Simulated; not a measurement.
# La: energy over the lattice constants a and c, part 2 of 3

Aim: map the energy of La (P6_3/mmc, No. 194; 4 atoms in the cell) over two coordinates, and find its wells, ridges and stiffness.

DFT PBEsol, scalar-relativistic, plane waves, PAW.

### 4 Second relaxation

Contents of input.yaml:

```yaml
crystal:
  lattice:
    - [3.6612629057, 0.0, 0.0]
    - [-1.8306314528, 3.1707466863, 0.0]
    - [0.0, 0.0, 11.7108379461]
  atoms:
    - { symbol: La, position: [0.0, 0.0, 0.0] }
    - { symbol: La, position: [0.0, 0.0, 0.5] }
    - { symbol: La, position: [0.3333333333, 0.6666666667, 0.25] }
    - { symbol: La, position: [0.6666666667, 0.3333333333, 0.75] }
basis:
  ecutwfc: 420
kpoints:
  mp_grid: { grid: [15, 15, 4] }
hamiltonian:
  xc: pbesol
scf:
  occupations: { method: gaussian, width: 0.1 }
output:
  forces: true
  stress: true
  eigenvalues: true
relax:
  adjacent_minimum: "off"
  f_tol: 0.005
  max_steps: 80
  cell: { stress_tol: 0.05 }
```

Started as:

```bash
dft run input.yaml --threads 4 --pin off --max-ram 10240MiB --backend cpu --events-out ev --progress --plain --runs-dir out
```

Log, shortened:

```text
Warning: RAYON_NUM_THREADS=4 ignored (pool sized by the plan → 4); use --threads N
[...]
Pseudopotentials: kind: paw
Pseudopotential: La, paw, valence charge 11, recommended cutoff 420 eV (normal), La.paw
Functional definition: PBEsol
[...]
Crystal: 4 atoms, lattice volume = 135.950 Å³
Basis set: ecut = 420 eV, 2619 PW (Γ), exchange–correlation on 50×50×160 points (8 copies of the dense FFT grid, shifted against one another)
[...]
  cell:  # Å, volume = 135.9504 Å³
    - [3.6612629057174186, -2.886754452122038e-11, 0.0]
    - [-1.8306314528337095, 3.1707466862993483, 0.0]
    - [0.0, 0.0, 11.7108379461]
  atoms:
    - { symbol: La, position: [0.0, 0.0, 0.0] }
    - { symbol: La, position: [0.0, 0.0, 0.5] }
    - { symbol: La, position: [0.33333333333333337, 0.666666666666667, 0.25] }
    - { symbol: La, position: [0.6666666666666667, 0.3333333333333334, 0.7500000000000001] }
```

It took 16 s on 4 threads of Intel Xeon at 2.70GHz, shared host; peak memory 0.66 GiB.

The steps of the relaxation:

| step | energy from step 1 (eV/cell) | largest force component (eV/Å) | pressure (GPa) | volume (Å³) |
| --- | --- | --- | --- | --- |
| 1 | 0.0000 | 0.0000 | 0.00 | 135.95 |
| 2 | 0.0000 | 0.0000 | 0.00 | 135.95 |

Step 1 is the start. Step 2 repeats the geometry before it on a plane-wave basis chosen anew for that cell, so its energy need not be comparable with the rows above.

|  | before | after | change |
| --- | --- | --- | --- |
| a (Å) | 3.661 | 3.661 | 0.0 % |
| b (Å) | 3.661 | 3.661 | 0.0 % |
| c (Å) | 11.711 | 11.711 | 0.0 % |
| volume (Å³/atom) | 33.99 | 33.99 | 0.0 % |
| shortest distance (Å) | 3.611 | 3.611 | 0.0 % |
| space group (0.01 Å) | P6_3/mmc | P6_3/mmc | same |

Forces and stress were held to the start's 24 operations: a distortion of lower symmetry was not tested.

### 5 Reference run

Edit input.yaml of step 4 so:

```diff
@@ -13,3 +13,3 @@
 kpoints:
-  mp_grid: { grid: [15, 15, 4] }
+  mp_grid: { grid: [12, 12, 4] }
 hamiltonian:
@@ -17,3 +17,3 @@
 scf:
-  occupations: { method: gaussian, width: 0.1 }
+  occupations: { method: gaussian, width: 0.15 }
 output:
@@ -22,6 +22,5 @@
   eigenvalues: true
-relax:
-  adjacent_minimum: "off"
-  f_tol: 0.005
-  max_steps: 80
-  cell: { stress_tol: 0.05 }
+  write_density: true
+  write_potential: true
+  elf: true
+  volumetric_format: npy
```

Started as:

```bash
dft run input.yaml --threads 4 --pin off --max-ram 10240MiB --backend cpu --events-out ev --progress --plain --runs-dir out
```

Log:

```text
Warning: RAYON_NUM_THREADS=4 ignored (pool sized by the plan → 4); use --threads N
[... 6 set-up lines as earlier in the session ...]
Crystal: 4 atoms, lattice volume = 135.950 Å³
Basis set: ecut = 420 eV, 2619 PW (Γ), exchange–correlation on 50×50×160 points (8 copies of the dense FFT grid, shifted against one another)
Bands: 27, of which v1, the nominal top of the filled ones, is band 22 counted from 1 (21 counted from 0)
[... 1 set-up line as earlier in the session ...]
Space group: P63/mmc (ITA 194), of the structure as read, at distance tolerance 5.1e-5 Å
k-points: 57 of 576
[... 7 set-up lines as earlier in the session ...]
SCF iter   1: F=—  HF=-24645.149490 eV  |F-HF|=—  |Δ(HF+E_count)|=         —  Δρ=4.26e-3  dr2=2.65e-2  ethr=1.77e-3  ⟨swp⟩=5.6  Hψ=7268  notcnv=0
preconditioner: auto → Kerker (q_TF=auto, 2.261 Å⁻¹)  [metal: Δε(μ)=0.008 eV  Ē_g=11.940 eV  σ=0.150 eV  W_gap=0.03  n_scr=38 (ndim 8)  ℏωp=19.1 eV  f_vac=0.000  D(μ)=6.14/eV (n_scr^D=52)]
SCF iter   2: F=—  HF=-24645.144373 eV  |F-HF|=—  |Δ(HF+E_count)|=   5.12e-3  Δρ=2.69e-3  dr2=1.14e-2  ethr=6.03e-5  ⟨swp⟩=2.4  Hψ=2942  notcnv=0
SCF iter   3: F=—  HF=-24645.142654 eV  |F-HF|=—  |Δ(HF+E_count)|=   1.72e-3  Δρ=3.85e-4  dr2=2.02e-4  ethr=2.58e-5  ⟨swp⟩=2.0  Hψ=2107  notcnv=0
SCF iter   4: F=—  HF=-24645.142637 eV  |F-HF|=—  |Δ(HF+E_count)|=   1.66e-5  Δρ=1.30e-4  dr2=2.00e-5  ethr=4.60e-7  ⟨swp⟩=2.0  Hψ=1917  notcnv=0
SCF iter   5: F=—  HF=-24645.142661 eV  |F-HF|=—  |Δ(HF+E_count)|=   2.36e-5  Δρ=2.83e-5  dr2=1.28e-6  ethr=4.56e-8  ⟨swp⟩=2.0  Hψ=1932  notcnv=0
SCF iter   6: F=—  HF=-24645.142661 eV  |F-HF|=—  |Δ(HF+E_count)|=   4.66e-8  Δρ=6.90e-6  dr2=1.19e-7  ethr=2.91e-9  ⟨swp⟩=2.1  Hψ=2638  notcnv=0
SCF iter   7: F=-24645.142661 eV  HF=-24645.142661 eV  |F-HF|=8.69e-10  |Δ(HF+E_count)|=   1.11e-8  Δρ=1.55e-6  dr2=3.88e-9  ethr=2.27e-10  ⟨swp⟩=14.1  Hψ=12499  notcnv=0
SCF 1 converged in 7 iterations: F = -24645.142661 eV  dr2 = 3.88e-9
SCF converged after 7 iterations
Free energy (F): -24645.142661 eV
Harris-Foulkes:  -24645.142661 eV  (|F-HF|=8.69e-10)
Internal energy: -24645.072954 eV  (E = F + TS)
E sigma→0 (E₀):  -24645.107807 eV
Entropy (-TS):   -0.069707 eV (-17.427 meV/atom)
Fermi energy:    12.087785 eV
--- Per-component energies (eV) ---
  E_band       = -130.348688
  E_kinetic    = 777.472073
  E_local      = -1222.480967  (includes V_loc(G=0)·N_el)
  E_nonlocal   = 385.676544
  E_hartree    = 388.973063
  E_xc         = -555.386141
  E_vxc        = -591.731131  (∫ρ·V_xc dr)
  E_paw        = -21313.083254  (= ΣΔE_a)
  E_vpaw       = -257.230377  (= ΣTr[D̂ρ^β])
  E_aug_tail   = -0.000001  (compensation charges beyond the density's cutoff)
  E_ewald      = -3106.922309
  E_core_change = 0.678038  (= ΣΔE_core)
  E_smearing   = -0.069707  (= −TS)
  E_closure    = 0.000000  (closes the sum)
  Σ components = -24645.142661   (vs F -24645.142661, Δ=0.00e0)
--- Forces (eV/Å), atoms counted from 1 ---
  atom   1  La    -0.00000000     0.00000000    -0.00000000
  atom   2  La     0.00000000     0.00000000     0.00000000
  atom   3  La     0.00000000     0.00000000     0.00000000
  atom   4  La    -0.00000000    -0.00000000     0.00000000
  max |Σ_I F_I| component: 2.31e-18 eV/Å
--- Stress (GPa, compression-positive) ---
       -0.075152      -0.000000       0.000000
       -0.000000      -0.075152       0.000000
        0.000000       0.000000       0.184847
  P = ⅓ Tr σ = 0.0115 GPa (0.115 kbar)
--- Band table (eV; the first three rows and the last of 57) ---
  k-point 0: bands = ["-20.6711", "-20.5294", "-20.5193", "-20.3706", "-5.2354", "-4.3788", "-4.3702", "-3.6726", "-3.6726", "-3.5515", "-3.5515", "-3.5446", "-3.5446", "-3.4191", "-3.4191", "-3.3712", "8.9100", "10.1858", "10.2771", "10.2933", "12.6510", "12.8039", "13.3285", "13.3285", "13.3683", "13.3705", "13.4200"]
  k-point 1: bands = ["-20.6602", "-20.5815", "-20.4662", "-20.3825", "-5.1735", "-4.7171", "-4.0116", "-3.6633", "-3.6633", "-3.5963", "-3.5963", "-3.4992", "-3.4992", "-3.4546", "-3.4291", "-3.4291", "9.0493", "9.9152", "10.2205", "10.3781", "12.6501", "13.1042", "13.1262", "13.3514", "13.3514", "13.4263", "13.4263"]
  k-point 2: bands = ["-20.6288", "-20.6288", "-20.4163", "-20.4163", "-4.9942", "-4.9942", "-3.6848", "-3.6848", "-3.6366", "-3.6366", "-3.6366", "-3.6366", "-3.4573", "-3.4573", "-3.4573", "-3.4573", "9.4272", "9.4272", "10.3070", "10.3070", "12.8517", "12.8517", "13.4021", "13.4021", "13.4021", "13.4021", "13.4053"]
  k-point 56: bands = ["-20.3334", "-20.3334", "-20.3230", "-20.3230", "-4.8140", "-4.8140", "-4.7318", "-4.7318", "-4.4847", "-4.4847", "-4.4111", "-4.4111", "-3.8566", "-3.8566", "-3.8316", "-3.8316", "10.7970", "10.7970", "11.6968", "11.6968", "12.0967", "12.0967", "12.1567", "12.1567", "13.0811", "13.0811", "13.1056"]
```

It took 7.9 s on 4 threads of Intel Xeon at 2.70GHz, shared host; peak memory 0.59 GiB.

Density in a lattice plane of the grid's cell (edges 3.66 and 11.71 Å, at 0.000 of the third edge), which holds La.

Values in e/Å³, 12 rows by 6 columns:
```
0.87 0.47 0.14 0.10 0.14 0.47
0.11 0.11 0.13 0.18 0.13 0.11
0.11 0.14 0.35 0.63 0.35 0.14
0.11 0.11 0.14 0.18 0.14 0.11
0.89 0.48 0.14 0.10 0.14 0.48
1.34 1.63 0.37 0.11 0.37 1.63
0.89 0.48 0.14 0.10 0.14 0.48
0.11 0.11 0.14 0.18 0.14 0.11
0.11 0.14 0.35 0.63 0.35 0.14
0.11 0.11 0.13 0.18 0.13 0.11
0.87 0.47 0.14 0.10 0.14 0.47
1.33 1.63 0.38 0.11 0.38 1.63
```
Columns run along the first of these edges and rows up along the second, over one cell in 6 and 12 even steps from the bottom left corner. Atoms in the plane (fractional): La at (0.00, 0.00), La at (0.00, 0.50).

ELF in the same plane.

Values, 12 rows by 6 columns:
```
0.78 0.55 0.17 0.28 0.17 0.55
0.43 0.26 0.16 0.22 0.16 0.26
0.47 0.22 0.43 0.69 0.43 0.22
0.42 0.26 0.17 0.22 0.17 0.26
0.76 0.55 0.18 0.28 0.18 0.55
0.01 0.74 0.44 0.13 0.44 0.74
0.76 0.55 0.18 0.28 0.18 0.55
0.42 0.26 0.17 0.22 0.17 0.26
0.47 0.22 0.43 0.69 0.43 0.22
0.43 0.26 0.16 0.22 0.16 0.26
0.78 0.55 0.17 0.28 0.17 0.55
0.03 0.74 0.45 0.12 0.45 0.74
```
Columns run along the first of these edges and rows up along the second, over one cell in 6 and 12 even steps from the bottom left corner. Atoms in the plane (fractional): La at (0.00, 0.00), La at (0.00, 0.50).

Both are smooth fields of the valence electrons: close to the nuclei they are not physical.

Outside the cores ELF peaks at 0.67 between the atoms, 2.5 Å from La.

### 6 Setting up the map

The energy is mapped over the lattice constants a and c of the conventional cell.

- lattice constant a (and b): 11 values from 3.478 to 3.844 Å
- lattice constant c: 11 values from 10.306 to 13.116 Å

Nothing else is relaxed (symmetry fixes all fractional coordinates). Energies count from the relaxed crystal. Points are written as (first, second).

Below, 8 of the grid's runs; all are launched alike.

### 7 Grid point (3.844 Å, 11.149 Å)

Edit input.yaml of step 5 so:

```diff
@@ -2,5 +2,5 @@
   lattice:
-    - [3.6612629057, 0.0, 0.0]
-    - [-1.8306314528, 3.1707466863, 0.0]
-    - [0.0, 0.0, 11.7108379461]
+    - [3.8443, 0.0, 0.0]
+    - [-1.92215, 3.3292614598, 0.0]
+    - [0.0, 0.0, 11.1487]
   atoms:
@@ -22,5 +22 @@
   eigenvalues: true
-  write_density: true
-  write_potential: true
-  elf: true
-  volumetric_format: npy
```

Started as:

```bash
dft run input.yaml --threads 4 --pin off --max-ram 10240MiB --backend cpu --events-out ev --progress --plain --runs-dir out
```

Log, shortened:

```text
Warning: RAYON_NUM_THREADS=4 ignored (pool sized by the plan → 4); use --threads N
[...]
[... 3 set-up lines as earlier in the session ...]
[...]
Crystal: 4 atoms, lattice volume = 142.689 Å³
Basis set: ecut = 420 eV, 2773 PW (Γ), exchange–correlation on 54×54×150 points (8 copies of the dense FFT grid, shifted against one another)
[...]
  atom   1  La     0.00000000     0.00000000     0.00000000
  atom   2  La     0.00000000    -0.00000000    -0.00000000
  atom   3  La    -0.00000000    -0.00000000     0.00000000
  atom   4  La     0.00000000     0.00000000     0.00000000
[...]
--- Stress (GPa, compression-positive) ---
       -2.544478       0.000000       0.000000
        0.000000      -2.544478       0.000000
        0.000000       0.000000       2.194898
  P = ⅓ Tr σ = -0.9647 GPa (-9.647 kbar)
--- Band table (eV; the first three rows and the last of 57) ---
[... band rows left out ...]
[...]
```

Run time: 4.2 s. Hardware: 4 threads of Intel Xeon at 2.70GHz, shared host; peak memory 0.59 GiB.

Energy on the map's scale: 44 meV/atom.

### 8 Grid point (3.661 Å, 11.992 Å)

Edit input.yaml of step 7 so:

```diff
@@ -2,5 +2,5 @@
   lattice:
-    - [3.8443, 0.0, 0.0]
-    - [-1.92215, 3.3292614598, 0.0]
-    - [0.0, 0.0, 11.1487]
+    - [3.6612629057, 0.0, 0.0]
+    - [-1.8306314528, 3.1707466863, 0.0]
+    - [0.0, 0.0, 11.9919]
   atoms:
@@ -22 +22,5 @@
   eigenvalues: true
+  write_density: true
+  write_potential: true
+  elf: true
+  volumetric_format: npy
```

Started as:

```bash
dft run input.yaml --threads 4 --pin off --max-ram 10240MiB --backend cpu --events-out ev --progress --plain --runs-dir out
```

Log, shortened:

```text
[...]
SCF converged after 7 iterations
Free energy (F): -24645.131246 eV
[...]
E sigma→0 (E₀):  -24645.095775 eV
Entropy (-TS):   -0.070942 eV (-17.735 meV/atom)
Fermi energy:    11.762520 eV
[...]
--- Forces (eV/Å), atoms counted from 1 ---
  atom   1  La     0.00000000     0.00000000    -0.00000000
  atom   2  La     0.00000000    -0.00000000     0.00000000
  atom   3  La     0.00000000     0.00000000     0.00000000
  atom   4  La    -0.00000000    -0.00000000     0.00000000
[...]
--- Stress (GPa, compression-positive) ---
       -0.250870      -0.000000       0.000000
        0.000000      -0.250870       0.000000
        0.000000       0.000000      -1.269940
  P = ⅓ Tr σ = -0.5906 GPa (-5.906 kbar)
--- Band table (eV; the first three rows and the last of 57) ---
[... band rows left out ...]
[...]
```

Run time: 5.2 s. Hardware: 4 threads of Intel Xeon at 2.70GHz, shared host; peak memory 0.6 GiB.

Density in a lattice plane of the grid's cell (edges 3.66 and 11.99 Å, at 0.000 of the third edge), which holds La.

Ten even steps from '0' (0.09 e/Å³) to '9' (1.68 e/Å³):
```
98300038
11000001
00000000
00011100
00023200
00011100
00000000
11000001
98300038
79500059
98300038
11000001
00000000
00011100
00023200
00011100
00000000
11000001
98300038
79500059
```
Columns run along the first of these edges and rows up along the second, over one cell in 8 and 20 even steps from the bottom left corner. Atoms in the plane (fractional): La at (0.00, 0.00), La at (0.00, 0.50).

ELF in the same plane.

Ten even steps from ' ' (0.03) to '@' (0.82):
```
@@@@##..::..##@@
**==..::--::..==
----::......::--
**--..--++--..--
++--::**%%**::--
**--..--++--..--
----::......::--
**==..::--::..==
@@@@##..::..##@@
  ++@@::..::@@++
@@@@##..::..##@@
**==..::--::..==
----::......::--
**--..--++--..--
++--::**%%**::--
**--..--++--..--
----::......::--
**==..::--::..==
@@@@##..::..##@@
  ++@@::..::@@++
```
Columns run along the first of these edges and rows up along the second, over one cell in 8 and 20 even steps from the bottom left corner. Atoms in the plane (fractional): La at (0.00, 0.00), La at (0.00, 0.50).

Both are smooth fields of the valence electrons: close to the nuclei they are not physical.

Outside the cores ELF peaks at 0.67 between the atoms, 2.5 Å from La.

That is 2.9 meV/atom from the zero.

### 9 Grid point (3.735 Å, 13.116 Å)

Edit input.yaml of step 8 so:

```diff
@@ -2,5 +2,5 @@
   lattice:
-    - [3.6612629057, 0.0, 0.0]
-    - [-1.8306314528, 3.1707466863, 0.0]
-    - [0.0, 0.0, 11.9919]
+    - [3.7345, 0.0, 0.0]
+    - [-1.86725, 3.2341718704, 0.0]
+    - [0.0, 0.0, 13.1161]
   atoms:
```

Started as:

```bash
dft run input.yaml --threads 4 --pin off --max-ram 10240MiB --backend cpu --events-out ev --progress --plain --runs-dir out
```

Log, shortened:

```text
[...]
SCF converged after 7 iterations
Free energy (F): -24644.788472 eV
[...]
E sigma→0 (E₀):  -24644.746633 eV
Entropy (-TS):   -0.083679 eV (-20.920 meV/atom)
Fermi energy:    10.101808 eV
[...]
--- Forces (eV/Å), atoms counted from 1 ---
  atom   1  La    -0.00000000    -0.00000000     0.00000000
  atom   2  La     0.00000000    -0.00000000     0.00000000
  atom   3  La     0.00000000    -0.00000000     0.00000000
  atom   4  La     0.00000000     0.00000000     0.00000000
[...]
--- Stress (GPa, compression-positive) ---
       -2.180062       0.000000       0.000000
        0.000000      -2.180062       0.000000
        0.000000       0.000000      -5.424614
  P = ⅓ Tr σ = -3.2616 GPa (-32.616 kbar)
--- Band table (eV; the first three rows and the last of 57) ---
[... band rows left out ...]
[...]
```

Wall time 5.9 s (4 threads of Intel Xeon at 2.70GHz, shared host); peak memory 0.62 GiB.

Density in a lattice plane of the grid's cell (edges 3.73 and 13.12 Å, at 0.000 of the third edge), which holds La.

Ten even steps from '0' (0.08 e/Å³) to '9' (1.62 e/Å³):
```
960006
100000
000000
000100
001310
000100
000000
100000
960006
891019
960006
100000
000000
000100
001310
000100
000000
100000
960006
891019
```
Columns run along the first of these edges and rows up along the second, over one cell in 6 and 20 even steps from the bottom left corner. Atoms in the plane (fractional): La at (0.00, 0.00), La at (0.00, 0.50).

ELF in the same plane.

Ten even steps from ' ' (0.03) to '@' (0.80):
```
@@@@::::::@@
==::::==::::
==--......--
**::::==::::
++::==%%==::
**::::==::::
==--......--
==::::==::::
@@@@::::::@@
  @@++..++@@
@@@@::::::@@
==::::==::::
==--......--
**::::==::::
++::==%%==::
**::::==::::
==--......--
==::::==::::
@@@@::::::@@
  @@++..++@@
```
Columns run along the first of these edges and rows up along the second, over one cell in 6 and 20 even steps from the bottom left corner. Atoms in the plane (fractional): La at (0.00, 0.00), La at (0.00, 0.50).

Both are smooth fields of the valence electrons: close to the nuclei they are not physical.

Outside the cores ELF peaks at 0.67 between the atoms, 2.6 Å from La.

Energy on the map's scale: 89 meV/atom.

### 10 The run at (3.661 Å, 10.306 Å)

Edit input.yaml of step 9 so:

```diff
@@ -2,5 +2,5 @@
   lattice:
-    - [3.7345, 0.0, 0.0]
-    - [-1.86725, 3.2341718704, 0.0]
-    - [0.0, 0.0, 13.1161]
+    - [3.6612629057, 0.0, 0.0]
+    - [-1.8306314528, 3.1707466863, 0.0]
+    - [0.0, 0.0, 10.3055]
   atoms:
@@ -22,5 +22 @@
   eigenvalues: true
-  write_density: true
-  write_potential: true
-  elf: true
-  volumetric_format: npy
```

Started as:

```bash
dft run input.yaml --threads 4 --pin off --max-ram 10240MiB --backend cpu --events-out ev --progress --plain --runs-dir out
```

Log, shortened:

```text
[...]
SCF converged after 6 iterations
Free energy (F): -24644.637518 eV
[...]
E sigma→0 (E₀):  -24644.610080 eV
Entropy (-TS):   -0.054876 eV (-13.719 meV/atom)
Fermi energy:    13.930158 eV
[...]
--- Forces (eV/Å), atoms counted from 1 ---
  atom   1  La     0.00000000    -0.00000000     0.00000000
  atom   2  La     0.00000000     0.00000000     0.00000000
  atom   3  La    -0.00000000    -0.00000000     0.00000000
  atom   4  La    -0.00000000     0.00000000     0.00000000
[...]
--- Stress (GPa, compression-positive) ---
        1.709890      -0.000000       0.000000
       -0.000000       1.709890       0.000000
        0.000000       0.000000      10.697572
  P = ⅓ Tr σ = 4.7058 GPa (47.058 kbar)
--- Band table (eV; the first three rows and the last of 57) ---
[... band rows left out ...]
[...]
```

It took 4.3 s on 4 threads of Intel Xeon at 2.70GHz, shared host; peak memory 0.56 GiB.

On the map this point reads 126 meV/atom.

(Continued in part 3 of 3.)
